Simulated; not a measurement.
Working through vertical energies of changing the electron count of CH₈AlBSi, SMILES C[BH][AlH][SiH3]

Computed with an electronic-structure code through its Python package.

The script reads `ch8albsi.xyz`:
```text
12

C    -1.58210    1.02120   -0.42360
B    -1.41760    0.12390    0.82350
Al    0.33460   -0.88970    1.04440
Si    2.13840   -0.63010   -0.56440
H    -0.86070    1.86000   -0.45520
H    -1.54120    0.48290   -1.36630
H    -2.61300    1.52680   -0.38530
H    -2.23020    0.02370    1.62420
H     0.59770   -1.82190    2.36550
H     2.45710    0.77600   -0.61540
H     1.54570   -1.08080   -1.84720
H     3.24820   -1.44710   -0.16620
```

Run as a notebook:

**Cell 1**
```python
import dft
```

**Cell 2**
```python
BASIS_SET = "def2-SVPD"
FUNCTIONAL = "pbe0"
```

**Cell 3**
```python
def total_energy(molecule, charge=0, unpaired=0):
    calc = (
        molecule.calculation()
        .basis(gaussian=BASIS_SET)
        .functional(FUNCTIONAL)
    )
    if charge:
        calc = calc.charge(charge)
    if unpaired:
        calc = calc.spin("collinear", total=unpaired)
    report = calc.run().report
    if report["published_state_doubts"]:
        print("  doubts:", report["published_state_doubts"])
    return report["free_energy_ev"]
```

**Cell 4**
```python
molecule = dft.Crystal.molecule_from_extxyz("ch8albsi.xyz")
```

**Cell 5**
```python
# total-energy differences at one geometry
parent = total_energy(molecule, 0, 0)
cation = total_energy(molecule, 1, 1)
print(f"E(N)   = {parent:.5f} eV")
print(f"E(N-1) = {cation:.5f} eV  (1 unpaired)")
print(f"vertical ionisation energy {cation - parent:.3f} eV")
anion = total_energy(molecule, -1, 1)
print(f"E(N+1) = {anion:.5f} eV  (1 unpaired)")
print(f"vertical electron affinity {parent - anion:.3f} eV" + ("" if anion < parent else " (unbound in this basis)"))
print(f"fundamental gap IP - EA = {cation + anion - 2 * parent:.3f} eV")
```
Output:
```text
E(N)   = -16301.62077 eV
E(N-1) = -16293.17472 eV  (1 unpaired)
vertical ionisation energy 8.446 eV
E(N+1) = -16302.92384 eV  (1 unpaired)
vertical electron affinity 1.303 eV
fundamental gap IP - EA = 7.143 eV
```

At this unrelaxed geometry removing an electron costs 8.45 eV and adding one releases 1.30 eV.

Caveats:
- Total energies depend on the basis set; only differences at equal settings carry meaning.
- The geometry is a force-field or estimated start, not a minimum of this method, and the basis set is short of its limit. All parts are taken at fixed geometry, without zero-point energy. At an unrelaxed start these energies can be a whole eV from those at the minimum, and a small affinity can change sign.
- Run time: 28 s on 1 thread of Intel(R) Xeon(R) Platinum 8488C (Sapphire Rapids), on a shared host, peak memory 0.49 GiB.

(Lines on the test bed's own set-up are left out of the output.)
